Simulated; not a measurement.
# C3N: one candidate of a structure search, part 2 of 3

The task: take a trial cell of C3N to zero force and stress.

DFT PBE, scalar-relativistic, plane waves, PAW. Earlier steps stand in the parts before.

### Step 4. Rough relaxation on the coarse mesh

Input file input.yaml:

```yaml
crystal:
  lattice:
    - [3.59093001, 0.0, 0.0]
    - [0.0, 3.59093001, 0.0]
    - [0.0, 0.0, 3.55402016]
  atoms:
    - { symbol: C, position: [0.0, 0.5, 0.5] }
    - { symbol: C, position: [0.5, 0.0, 0.5] }
    - { symbol: C, position: [0.5, 0.5, 0.0] }
    - { symbol: "N", position: [0.0, 0.0, 0.0] }
basis:
  ecutwfc: 420
kpoints:
  mp_grid: { grid: [6, 6, 6] }
hamiltonian:
  xc: pbe
scf:
  occupations: { method: gaussian, width: 0.1 }
  lower_state_search: "off"
output:
  forces: true
  stress: true
  eigenvalues: true
relax:
  adjacent_minimum: "off"
  f_tol: 0.04
  max_steps: 70
  cell: { stress_tol: 0.4 }
```

Started as:

```console
> dft run input.yaml --threads 1 --pin off --max-ram 2560MiB --backend cpu --events-out ev --progress --plain --runs-dir out
```

Log:

```text
Warning: RAYON_NUM_THREADS=1 ignored (pool sized by the plan → 1); use --threads N
Engine: dft, aarch64-unknown-linux-gnu
Pseudopotentials: kind: paw
Pseudopotential: C, paw, valence charge 4, recommended cutoff 420 eV (normal), C.paw
Pseudopotential: N, paw, valence charge 5, recommended cutoff 420 eV (normal), N.paw
Functional definition: PBE
  parameter kappa = 0.804
  parameter beta = 0.06672455060314922
  exchange = pbe_x(kappa = kappa, mu = beta*pi^2/3)
  correlation = pbe_c(beta = beta)
Crystal: 4 atoms, lattice volume = 45.828 Å³
Basis set: ecut = 420 eV, 899 PW (Γ), exchange–correlation on 50×50×48 points (8 copies of the dense FFT grid, shifted against one another)
Bands: 13, of which v1, the nominal top of the filled ones, is band 9 counted from 1 (8 counted from 0)
Symmetry: 16 space group operations
Space group: P4/mmm (ITA 123), of the structure as read, at distance tolerance 3.6e-5 Å
k-points: 40 of 216
Non-local potential: C, projectors of the file, l = 0: 2, l = 1: 2, l = 2: 1
Non-local potential: N, projectors of the file, l = 0: 2, l = 1: 2, l = 2: 1
PAW form: soft (Blöchl's): semilocal exchange-correlation on the pseudo side does not see the compensation charge
PAW one-centre angular grid: C, 110 points (default); XC on 64 Gauss nodes
PAW one-centre angular grid: N, 110 points (default); XC on 64 Gauss nodes
Initial density: superposition of atomic densities (neutral atoms: chi_scale 0, normalization atom), corrected by the library's trained network
Initial wavefunctions: pseudopotential atomic-orbital guess
Functional: x = pbe(κ = 0.804, μ = 0.2195149727645171), c = pbe(β = 0.06672455060314922)
SCF iter   1: F=—  HF=-1116.739361 eV  |F-HF|=—  |Δ(HF+E_count)|=         —  Δρ=3.16e-3  dr2=5.65e-3  ethr=1.77e-3  ⟨swp⟩=5.0  Hψ=2468  notcnv=0
preconditioner: auto → none  [metal: Δε(μ)=0.011 eV  Ē_g=7.248 eV  σ=0.100 eV  W_gap=0.06  n_scr=6 (ndim 8)  ℏωp=22.6 eV  f_vac=0.000  D(μ)=4.44/eV (n_scr^D=56)  sad-step TF]
SCF iter   2: F=—  HF=-1116.736777 eV  |F-HF|=—  |Δ(HF+E_count)|=   2.58e-3  Δρ=2.38e-3  dr2=4.22e-3  ethr=3.32e-5  ⟨swp⟩=1.0  Hψ=840  notcnv=0
SCF iter   3: F=—  HF=-1116.736449 eV  |F-HF|=—  |Δ(HF+E_count)|=   3.29e-4  Δρ=3.62e-4  dr2=5.06e-5  ethr=2.48e-5  ⟨swp⟩=1.4  Hψ=542  notcnv=0
SCF iter   4: F=—  HF=-1116.736467 eV  |F-HF|=—  |Δ(HF+E_count)|=   1.87e-5  Δρ=7.88e-5  dr2=2.68e-6  ethr=2.97e-7  ⟨swp⟩=2.0  Hψ=799  notcnv=0
iter 5 did not close the SCF: its close was put off for the readings that it lacked (scf_convergence_deferred on its scf_iter line)
SCF iter   5: F=-1116.736469 eV  HF=-1116.736469 eV  |F-HF|=4.21e-8  |Δ(HF+E_count)|=   1.52e-6  Δρ=1.07e-5  dr2=2.34e-8  ethr=1.58e-8  ⟨swp⟩=2.1  Hψ=801  notcnv=0
SCF iter   6: F=-1116.736469 eV  HF=-1116.736469 eV  |F-HF|=4.55e-10  |Δ(HF+E_count)|=   5.02e-8  Δρ=1.54e-6  dr2=1.18e-9  ethr=1.38e-10  ⟨swp⟩=1.9  Hψ=1741  notcnv=0
SCF 1 converged in 6 iterations: F = -1116.736469 eV  dr2 = 1.18e-9
relax step   1: F+E_penalty+E_count = -1116.73646894 eV  Δ(F+E_penalty+E_count) = +0.000e0 eV  max|allowed force component| = 1.164e-29 eV/Å  Δτ_max = 0.0000 Å  P = -28.364 GPa  Ω = 45.828 Å³  (6 SCF iters, dr2 threshold 1.00e-7 eV, accepted)
Crystal: 4 atoms, lattice volume = 39.565 Å³
Basis set: ecut = 420 eV, 751 PW (Γ), exchange–correlation on 50×50×48 points (8 copies of the dense FFT grid, shifted against one another)
Initial density: handed on by an earlier stage of this run
Initial wavefunctions: those handed on with the density
iter 1 solved again at ethr=1.34e-4 eV; its pass at ethr=3.10e-3 eV (dr2=2.28e-2 eV) is discarded
SCF iter   1: F=—  HF=-1117.804202 eV  |F-HF|=—  |Δ(HF+E_count)|=         —  Δρ=5.60e-3  dr2=2.22e-2  ethr=1.34e-4  ⟨swp⟩=1.0  Hψ=3875  notcnv=0
preconditioner: auto → none  [metal: Δε(μ)=0.056 eV  Ē_g=7.882 eV  σ=0.100 eV  W_gap=0.31  n_scr=6 (ndim 8)  ℏωp=24.3 eV  f_vac=0.000  D(μ)=3.64/eV (n_scr^D=32)]
SCF iter   2: F=—  HF=-1117.802571 eV  |F-HF|=—  |Δ(HF+E_count)|=   1.63e-3  Δρ=2.28e-3  dr2=3.32e-3  ethr=1.30e-4  ⟨swp⟩=1.0  Hψ=520  notcnv=0
SCF iter   3: F=—  HF=-1117.802526 eV  |F-HF|=—  |Δ(HF+E_count)|=   4.53e-5  Δρ=2.32e-4  dr2=1.07e-5  ethr=1.95e-5  ⟨swp⟩=1.3  Hψ=533  notcnv=0
SCF iter   4: F=—  HF=-1117.802590 eV  |F-HF|=—  |Δ(HF+E_count)|=   6.43e-5  Δρ=2.96e-5  dr2=1.50e-7  ethr=6.27e-8  ⟨swp⟩=2.7  Hψ=874  notcnv=0
iter 5 did not close the SCF: its close was put off for the readings that it lacked (scf_convergence_deferred on its scf_iter line)
SCF iter   5: F=-1117.802591 eV  HF=-1117.802591 eV  |F-HF|=1.33e-9  |Δ(HF+E_count)|=   2.79e-7  Δρ=3.42e-6  dr2=4.87e-9  ethr=8.84e-10  ⟨swp⟩=2.0  Hψ=842  notcnv=0
SCF iter   6: F=-1117.802591 eV  HF=-1117.802591 eV  |F-HF|=1.27e-10  |Δ(HF+E_count)|=   1.20e-9  Δρ=6.54e-7  dr2=6.42e-11  ethr=2.87e-11  ⟨swp⟩=1.1  Hψ=1533  notcnv=0
SCF 2 converged in 6 iterations: F = -1117.802591 eV  dr2 = 6.42e-11
relax step   2: F+E_penalty+E_count = -1117.80259052 eV  Δ(F+E_penalty+E_count) = -1.066e0 eV  max|allowed force component| = 2.564e-30 eV/Å  Δτ_max = 0.0000 Å  P = -24.650 GPa  Ω = 39.565 Å³  energy of the carried Pulay correction = +1.537e-2 eV  (6 SCF iters, dr2 threshold 4.00e-7 eV, accepted)
Crystal: 4 atoms, lattice volume = 34.335 Å³
Basis set: ecut = 420 eV, 683 PW (Γ), exchange–correlation on 50×50×48 points (8 copies of the dense FFT grid, shifted against one another)
iter 1 solved again at ethr=7.23e-5 eV; its pass at ethr=3.10e-3 eV (dr2=1.23e-2 eV) is discarded
SCF iter   1: F=—  HF=-1118.487587 eV  |F-HF|=—  |Δ(HF+E_count)|=         —  Δρ=5.13e-3  dr2=1.21e-2  ethr=7.23e-5  ⟨swp⟩=1.0  Hψ=3848  notcnv=0
preconditioner: auto → none  [metal: Δε(μ)=0.066 eV  Ē_g=8.557 eV  σ=0.100 eV  W_gap=0.34  n_scr=6 (ndim 8)  ℏωp=26.1 eV  f_vac=0.000  D(μ)=2.83/eV (n_scr^D=30)]
SCF iter   2: F=—  HF=-1118.485640 eV  |F-HF|=—  |Δ(HF+E_count)|=   1.95e-3  Δρ=1.88e-3  dr2=1.44e-3  ethr=7.12e-5  ⟨swp⟩=1.2  Hψ=546  notcnv=0
SCF iter   3: F=—  HF=-1118.485650 eV  |F-HF|=—  |Δ(HF+E_count)|=   1.00e-5  Δρ=2.91e-4  dr2=1.56e-5  ethr=8.47e-6  ⟨swp⟩=2.3  Hψ=835  notcnv=0
SCF iter   4: F=—  HF=-1118.485679 eV  |F-HF|=—  |Δ(HF+E_count)|=   2.92e-5  Δρ=3.57e-5  dr2=3.32e-7  ethr=9.18e-8  ⟨swp⟩=2.6  Hψ=862  notcnv=0
iter 5 did not close the SCF: its close was put off for the readings that it lacked (scf_convergence_deferred on its scf_iter line)
SCF iter   5: F=-1118.485679 eV  HF=-1118.485679 eV  |F-HF|=1.92e-10  |Δ(HF+E_count)|=   1.62e-7  Δρ=4.50e-6  dr2=5.94e-9  ethr=1.95e-9  ⟨swp⟩=2.2  Hψ=840  notcnv=0
SCF iter   6: F=-1118.485679 eV  HF=-1118.485679 eV  |F-HF|=3.16e-11  |Δ(HF+E_count)|=   3.05e-9  Δρ=4.06e-7  dr2=2.39e-11  ethr=3.49e-11  ⟨swp⟩=1.1  Hψ=1537  notcnv=0
the search or the solves at the SCF's close seem to have found levels that the self-consistency loop had missed (the run counts 1). By its estimate they hold under 1e-12 electrons; where the run keeps them, the occupations were computed again with them
SCF 3 converged in 6 iterations: F = -1118.485679 eV  dr2 = 2.39e-11
relax step   3: F+E_penalty+E_count = -1118.48567910 eV  Δ(F+E_penalty+E_count) = -6.831e-1 eV  max|allowed force component| = 3.353e-30 eV/Å  Δτ_max = 0.0000 Å  P = -14.480 GPa  Ω = 34.335 Å³  energy of the carried Pulay correction = +3.005e-2 eV  (6 SCF iters, dr2 threshold 4.00e-7 eV, accepted)
[... from here on, the SCF cycles and remarks between the steps are left out ...]
relax step   4: F+E_penalty+E_count = -1118.73093767 eV  Δ(F+E_penalty+E_count) = -2.453e-1 eV  max|allowed force component| = 2.564e-30 eV/Å  Δτ_max = 0.0000 Å  P = -2.313 GPa  Ω = 30.844 Å³  energy of the carried Pulay correction = +4.097e-2 eV  (6 SCF iters, dr2 threshold 4.00e-7 eV, accepted)
relax step   5: F+E_penalty+E_count = -1118.92728825 eV  Δ(F+E_penalty+E_count) = -1.964e-1 eV  max|allowed force component| = 1.578e-30 eV/Å  Δτ_max = 0.0000 Å  P = +0.698 GPa  Ω = 29.535 Å³  energy of the carried Pulay correction = +4.533e-2 eV  (6 SCF iters, dr2 threshold 4.00e-7 eV, accepted)
relax step   6: F+E_penalty+E_count = -1119.23281304 eV  Δ(F+E_penalty+E_count) = -3.055e-1 eV  max|allowed force component| = 1.578e-30 eV/Å  Δτ_max = 0.0000 Å  P = +0.652 GPa  Ω = 28.576 Å³  energy of the carried Pulay correction = +4.862e-2 eV  (6 SCF iters, dr2 threshold 4.00e-7 eV, accepted)
relax step   7: F+E_penalty+E_count = -1119.56465568 eV  Δ(F+E_penalty+E_count) = -3.318e-1 eV  max|allowed force component| = 2.934e-30 eV/Å  Δτ_max = 0.0000 Å  P = +0.403 GPa  Ω = 27.543 Å³  energy of the carried Pulay correction = +5.226e-2 eV  (6 SCF iters, dr2 threshold 4.00e-7 eV, accepted)
relax step   8: F+E_penalty+E_count = -1119.64526773 eV  Δ(F+E_penalty+E_count) = -8.061e-2 eV  max|allowed force component| = 7.889e-31 eV/Å  Δτ_max = 0.0000 Å  P = +5.815 GPa  Ω = 26.494 Å³  energy of the carried Pulay correction = +5.606e-2 eV  (6 SCF iters, dr2 threshold 4.00e-7 eV, accepted)
relax step   9: F+E_penalty+E_count = -1119.66849345 eV  Δ(F+E_penalty+E_count) = -2.323e-2 eV  max|allowed force component| = 2.416e-30 eV/Å  Δτ_max = 0.0000 Å  P = -0.902 GPa  Ω = 27.410 Å³  energy of the carried Pulay correction = +5.274e-2 eV  (6 SCF iters, dr2 threshold 4.00e-7 eV, accepted)
relax step  10: F+E_penalty+E_count = -1119.67041369 eV  Δ(F+E_penalty+E_count) = -1.920e-3 eV  max|allowed force component| = 2.169e-30 eV/Å  Δτ_max = 0.0000 Å  P = +0.036 GPa  Ω = 27.294 Å³  energy of the carried Pulay correction = +5.316e-2 eV  (6 SCF iters, dr2 threshold 4.00e-7 eV, accepted)
relax step  11: F+E_penalty+E_count = -1119.67058408 eV  Δ(F+E_penalty+E_count) = -1.704e-4 eV  max|allowed force component| = 1.353e-29 eV/Å  Δτ_max = 0.0000 Å  P = -0.007 GPa  Ω = 27.295 Å³  energy of the carried Pulay correction = +5.315e-2 eV  (6 SCF iters, dr2 threshold 4.00e-7 eV, accepted)
relax step  12: F+E_penalty+E_count = -1119.66103522 eV  Δ(F+E_penalty+E_count) = +9.549e-3 eV  max|allowed force component| = 1.620e-29 eV/Å  Δτ_max = 0.0000 Å  P = -0.579 GPa  Ω = 27.295 Å³  stress off target by 7.35e-1 GPa  SCF on the basis re-selected at this cell (its energy is not comparable with the rows above)  (6 SCF iters)
relax step  13: F+E_penalty+E_count = -1119.66155433 eV  Δ(F+E_penalty+E_count) = -5.191e-4 eV  max|allowed force component| = 2.021e-30 eV/Å  Δτ_max = 0.0000 Å  P = +0.057 GPa  Ω = 27.205 Å³  energy of the carried Pulay correction = +3.654e-4 eV  (6 SCF iters, dr2 threshold 4.00e-7 eV, accepted)
Basis set: ecut = 420 eV, 519 PW (Γ), exchange–correlation on 48×48×32 points (8 copies of the dense FFT grid, shifted against one another)
iter 1 solved again at ethr=1.21e-8 eV; its pass at ethr=3.10e-3 eV (dr2=2.05e-6 eV) is discarded
SCF iter   1: F=—  HF=-1119.661185 eV  |F-HF|=—  |Δ(HF+E_count)|=         —  Δρ=1.76e-5  dr2=1.17e-8  ethr=1.21e-8  ⟨swp⟩=3.0  Hψ=4109  notcnv=0
preconditioner: auto → none  [insulator: Δε(μ)=0.221 eV  Ē_g=10.249 eV  σ=0.100 eV  W_gap=0.88  n_scr=4 (ndim 8)  ℏωp=29.4 eV  f_vac=0.000  D(μ)=0.45/eV (n_scr^D=0)  ε∞_Penn≈9.2]
SCF iter   2: F=—  HF=-1119.661206 eV  |F-HF|=—  |Δ(HF+E_count)|=   2.10e-5  Δρ=9.33e-6  dr2=2.94e-9  ethr=6.90e-11  ⟨swp⟩=2.0  Hψ=860  notcnv=0
iter 3 did not close the SCF: its close was put off for the readings that it lacked (scf_convergence_deferred on its scf_iter line)
SCF iter   3: F=-1119.661206 eV  HF=-1119.661206 eV  |F-HF|=3.02e-11  |Δ(HF+E_count)|=   9.90e-9  Δρ=9.18e-7  dr2=8.77e-11  ethr=1.73e-11  ⟨swp⟩=2.0  Hψ=856  notcnv=0
iter 4 did not close the SCF: its close was put off for the readings that it lacked (scf_convergence_deferred on its scf_iter line)
SCF iter   4: F=-1119.661206 eV  HF=-1119.661206 eV  |F-HF|=8.64e-12  |Δ(HF+E_count)|=  3.64e-11  Δρ=2.81e-7  dr2=4.56e-12  ethr=1.00e-12  ⟨swp⟩=2.0  Hψ=836  notcnv=0
iter 5 did not close the SCF: its close was put off for the readings that it lacked (scf_convergence_deferred on its scf_iter line)
SCF iter   5: F=-1119.661206 eV  HF=-1119.661206 eV  |F-HF|=0.00e0  |Δ(HF+E_count)|=  9.32e-12  Δρ=4.60e-8  dr2=1.87e-13  ethr=1.00e-12  ⟨swp⟩=1.0  Hψ=520  notcnv=0
iter 6 did not close the SCF: its close was put off for the readings that it lacked (scf_convergence_deferred on its scf_iter line)
SCF iter   6: F=-1119.661206 eV  HF=-1119.661206 eV  |F-HF|=0.00e0  |Δ(HF+E_count)|=  2.27e-13  Δρ=1.38e-8  dr2=1.84e-14  ethr=1.00e-12  ⟨swp⟩=1.0  Hψ=520  notcnv=0
SCF iter   7: F=-1119.661206 eV  HF=-1119.661206 eV  |F-HF|=2.27e-13  |Δ(HF+E_count)|=    0.00e0  Δρ=5.33e-9  dr2=1.88e-15  ethr=1.00e-12  ⟨swp⟩=1.0  Hψ=1200  notcnv=0
SCF 14 converged in 7 iterations: F = -1119.661206 eV  dr2 = 1.88e-15
relax step  14: F+E_penalty+E_count = -1119.66120557 eV  Δ(F+E_penalty+E_count) = +3.488e-4 eV  max|allowed force component| = 9.861e-31 eV/Å  Δτ_max = 0.0000 Å  P = +0.042 GPa  Ω = 27.205 Å³  stress off target by 6.56e-2 GPa  SCF on the basis re-selected at this cell (its energy is not comparable with the rows above)  (7 SCF iters)
basis re-selected at this cell: Δ(F+E_penalty+E_count) = +3.488e-4 eV, ΔP = -0.014 GPa vs the last step (what re-selecting the basis moved, of the pressure what is left beyond the Pulay correction that the steps carried, after the strain that the cell walked since its last selection, with what the two solves' SCF thresholds leave and, on support functions, any second-order correction that the steps lacked; it is no measure of the basis error at this ecutwfc). The dense FFT grid was sized anew with the basis: this SCF ran on 24×24×16 points, the steps before it on 24×24×18, so part of this shift can come from that change (see relax.cell in the input reference). This SCF's stress stands 6.56e-2 GPa from its target on what of the cell is left free (relax.cell.stress_tol is 4.00e-1 GPa) and its largest allowed force component is 9.86e-31 eV/Å (relax.f_tol is 4.00e-2 eV/Å): within both
SCF converged after 7 iterations
Free energy (F): -1119.661206 eV
Harris-Foulkes:  -1119.661206 eV  (|F-HF|=2.27e-13)
Internal energy: -1119.658960 eV  (E = F + TS)
E sigma→0 (E₀):  -1119.660083 eV
Entropy (-TS):   -0.002246 eV (-0.561 meV/atom)
Fermi energy:    10.996172 eV
--- Per-component energies (eV) ---
  E_band       = 59.593190
  E_kinetic    = 357.450976
  E_local      = -241.826080  (includes V_loc(G=0)·N_el)
  E_nonlocal   = 132.556225
  E_hartree    = 43.425974
  E_xc         = -197.260988
  E_vxc        = -245.957193  (∫ρ·V_xc dr)
  E_paw        = -417.187993  (= ΣΔE_a)
  E_vpaw       = -29.482765  (= ΣTr[D̂ρ^β])
  E_aug_tail   = 0.000078  (compensation charges beyond the density's cutoff)
  E_ewald      = -796.817152
  E_smearing   = -0.002246  (= −TS)
  E_closure    = -0.000000  (closes the sum)
  Σ components = -1119.661206   (vs F -1119.661206, Δ=0.00e0)
--- Forces (eV/Å), atoms counted from 1 ---
  atom   1  C     -0.00000000    -0.00000000     0.00000000
  atom   2  C      0.00000000     0.00000000     0.00000000
  atom   3  C      0.00000000    -0.00000000     0.00000000
  atom   4  N     -0.00000000    -0.00000000     0.00000000
  max |Σ_I F_I| component: 1.58e-30 eV/Å
--- Stress (GPa, compression-positive) ---
        0.030755       0.000000       0.000000
        0.000000       0.030755       0.000000
        0.000000       0.000000       0.065567
  P = ⅓ Tr σ = 0.0424 GPa (0.424 kbar)
--- Band table (eV; the first three rows and the last of 40) ---
  k-point 0: bands = ["-9.1174", "-0.2020", "2.2254", "2.2254", "2.5554", "8.8284", "8.9809", "8.9809", "9.6904", "13.6684", "15.2986", "17.1341", "17.1341"]
  k-point 1: bands = ["-8.5260", "0.1435", "2.8547", "2.8547", "3.0460", "5.3695", "9.4851", "9.4851", "11.4293", "12.0529", "13.6561", "15.4651", "15.4651"]
  k-point 2: bands = ["-6.7942", "-0.2377", "2.4791", "4.4644", "4.7060", "4.7060", "9.0737", "10.4605", "10.6524", "10.6524", "12.0067", "12.0067", "12.8589"]
  k-point 39: bands = ["-2.2862", "2.1681", "2.2101", "2.2101", "2.2759", "2.4165", "2.5169", "2.5169", "13.4761", "13.4761", "15.2556", "15.4176", "16.6995"]
--- Relaxed structure (12 steps of the walk, 12 accepted, 2 SCFs on fresh bases) ---
  F+E_penalty+E_count = -1119.66120557 eV   max|allowed force component| = 9.861e-31 eV/Å   (the final SCF, on the basis selected at the relaxed cell)
  cell:  # Å, volume = 27.2047 Å³
    - [3.3728845991348813, -2.8505468974019895e-33, 0.0]
    - [-2.8505468974019895e-33, 3.3728845991348813, 0.0]
    - [0.0, 0.0, 2.3913397421058056]
  atoms:
    - { symbol: C, position: [3.2593024706146205e-34, 0.5, 0.49999999999999994] }
    - { symbol: C, position: [0.5, 6.432118820190286e-35, 0.49999999999999994] }
    - { symbol: C, position: [0.5, 0.5, 0.0] }
    - { symbol: N, position: [-4.027529680509404e-34, -1.0301734402330327e-35, 0.0] }
```

It took 21 s on 1 thread of Arm Neoverse V1, shared host; peak memory 0.3 GiB.

Step by step:

```
step  E - E(step 1) (eV/cell)  largest force component (eV/Å)  pressure (GPa)  volume (Å³)
   1                   0.0000                          0.0000          -28.36        45.83
   2                  -1.0661                          0.0000          -24.65        39.56
   3                  -1.7492                          0.0000          -14.48        34.34
   4                  -1.9945                          0.0000           -2.31        30.84
   5                  -2.1908                          0.0000            0.70        29.53
   6                  -2.4963                          0.0000            0.65        28.58
   7                  -2.8282                          0.0000            0.40        27.54
   8                  -2.9088                          0.0000            5.81        26.49
   9                  -2.9320                          0.0000           -0.90        27.41
  10                  -2.9339                          0.0000            0.04        27.29
  11                  -2.9341                          0.0000           -0.01        27.29
  12                  -2.9246                          0.0000           -0.58        27.29
  13                  -2.9251                          0.0000            0.06        27.20
  14                  -2.9247                          0.0000            0.04        27.20
```

Step 1 is the start. Steps 12, 14 each repeat the geometry before them on a plane-wave basis chosen anew, so the energy can jump there without any move.

|  | before | after | change |
| --- | --- | --- | --- |
| a (Å) | 3.591 | 3.373 | -6.1 % |
| b (Å) | 3.591 | 3.373 | -6.1 % |
| c (Å) | 3.554 | 2.391 | -32.7 % |
| volume (Å³/atom) | 11.46 | 6.80 | -40.6 % |
| shortest distance (Å) | 2.526 | 2.067 | -18.2 % |
| space group (0.01 Å) | P4/mmm | P4/mmm | same |

The run keeps the 16 symmetry operations of the start, so it could not have lowered the symmetry.

(Continued in part 3 of 3.)
